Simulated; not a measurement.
# Y6Te5F8: the cost of one run

Method: DFT PBE, scalar-relativistic, plane waves, PAW.

1 further run of the same task is left out (set aside as unsound or not needed).

**1. The structure to begin with**

Symmetry: C2, No. 5, monoclinic system. The conventional cell has a = 5.518 Å, b = 17.514 Å, c = 5.525 Å, α = 90.00°, β = 90.11°, γ = 90.00°. Around Y (site symmetry 1) lie 4 F at 2.20 to 2.60 Å and 3 O at 2.27 to 2.31 Å. Y (site symmetry 1) is surrounded by 2 F at 2.24 to 2.27 Å and 4 O at 2.25 to 2.37 Å. Y (site symmetry 1) has 4 F at 2.19 to 2.50 Å and 3 O at 2.26 to 2.32 Å as nearest neighbours. O (site symmetry 2) is surrounded by 4 Y at 2.28 to 2.37 Å. Around O (site symmetry 2) lie 4 Y at 2.25 to 2.26 Å. Around O (site symmetry 2) lie 4 Y at 2.26 to 2.27 Å. Around O (site symmetry 2) lie 4 Y at 2.27 to 2.36 Å. O (site symmetry 2) is surrounded by 4 Y at 2.31 to 2.32 Å. Only part of the 16 independent sites is listed.

Structure file:

```cif
data_structure
_symmetry_space_group_name_H-M 'C2'
_symmetry_Int_Tables_number 5
_cell_length_a 5.5182
_cell_length_b 17.5143
_cell_length_c 5.5253
_cell_angle_alpha 90.000
_cell_angle_beta 90.105
_cell_angle_gamma 90.000
_cell_volume 534.00
loop_
_atom_site_label
_atom_site_type_symbol
_atom_site_symmetry_multiplicity
_atom_site_Wyckoff_symbol
_atom_site_fract_x
_atom_site_fract_y
_atom_site_fract_z
_atom_site_occupancy
Y1 Y 4 c 0.26701 0.50382 0.28843 1
Y2 Y 4 c 0.75104 0.66607 0.29806 1
Y3 Y 4 c 0.22999 0.82840 0.28718 1
O1 O 2 b 0.50000 0.75578 0.50000 1
O2 O 2 b 0.00000 0.74581 0.50000 1
O3 O 2 b 0.50000 0.58690 0.50000 1
O4 O 2 b 0.00000 0.57649 0.50000 1
O5 O 2 b 0.00000 0.91658 0.50000 1
F1 F 2 a 0.50000 0.70112 0.00000 1
F2 F 2 a 0.00000 0.91209 0.00000 1
F3 F 2 a 0.00000 0.76639 0.00000 1
F4 F 2 a 0.50000 0.84312 0.00000 1
F5 F 2 a 0.50000 0.55869 0.00000 1
F6 F 2 a 0.00000 0.62349 0.00000 1
F7 F 2 a 0.50000 0.98178 0.00000 1
F8 F 2 b 0.50000 0.91609 0.50000 1
```

The structure comes from the Materials Project (structure only).

**2. One element swapped, cell strained: O → Te, first probe**

The change: Te takes all sites of O, and lengths are scaled by 1.112 as a first guess of the size; strain xx, yy, zz, yz, xz, xy = +3.1, +5.6, +2.1, +0.0, +0.2, +0.0 %; atoms moved by 0.15 Å root mean square, at most 0.24 Å.

Contents of input.yaml:

```yaml
crystal:
  lattice:
    - [3.1640141637, -10.2862206615, 0.0056767653]
    - [3.1640141637, 10.2862206615, 0.0056767653]
    - [-0.0002852739, 0.0, 6.2751688954]
  atoms:
    - { symbol: "Y", position: [0.8025609317, 0.8047828155, 0.2685928853] }
    - { symbol: "Y", position: [0.0933800783, 0.4147725357, 0.2879092596] }
    - { symbol: "Y", position: [0.4032325791, 0.0474078357, 0.2614543382] }
    - { symbol: "Y", position: [0.5852274643, 0.9066199217, 0.7120907404] }
    - { symbol: "Y", position: [0.9525921643, 0.5967674209, 0.7385456618] }
    - { symbol: "Y", position: [0.1952171845, 0.1974390683, 0.7314071147] }
    - { symbol: Te, position: [0.7370250083, 0.2629749917, 0.5] }
    - { symbol: Te, position: [0.249524747, 0.750475253, 0.5] }
    - { symbol: Te, position: [0.916831249, 0.083168751, 0.5] }
    - { symbol: Te, position: [0.4291655244, 0.5708344756, 0.5] }
    - { symbol: Te, position: [0.0730123005, 0.9269876995, 0.5] }
    - { symbol: F, position: [0.7952833826, 0.2047166174, 0.0] }
    - { symbol: F, position: [0.0742455036, 0.9257544964, 0.0] }
    - { symbol: F, position: [0.2235795517, 0.7764204483, 0.0] }
    - { symbol: F, position: [0.6588272492, 0.3411727508, 0.0] }
    - { symbol: F, position: [0.9509713882, 0.0490286118, 0.0] }
    - { symbol: F, position: [0.3767110122, 0.6232889878, 0.0] }
    - { symbol: F, position: [0.525495835, 0.474504165, 0.0] }
    - { symbol: F, position: [0.5762068458, 0.4237931542, 0.5] }
basis:
  ecutwfc: 420
kpoints:
  mp_grid: { grid: [4, 4, 4] }
hamiltonian:
  xc: pbe
scf:
  occupations: { method: gaussian, width: 0.1 }
output:
  forces: true
  stress: true
  eigenvalues: true
```

On the command line:

```sh
> dft run input.yaml --threads 4 --pin off --max-ram 7168MiB --backend cpu --events-out ev --progress --plain --runs-dir out
```

**Question.** How long does this run take on 4 threads of Arm Neoverse V2, shared host, and how much memory does it need?

About 31 s, with a peak of 1.7 GiB.
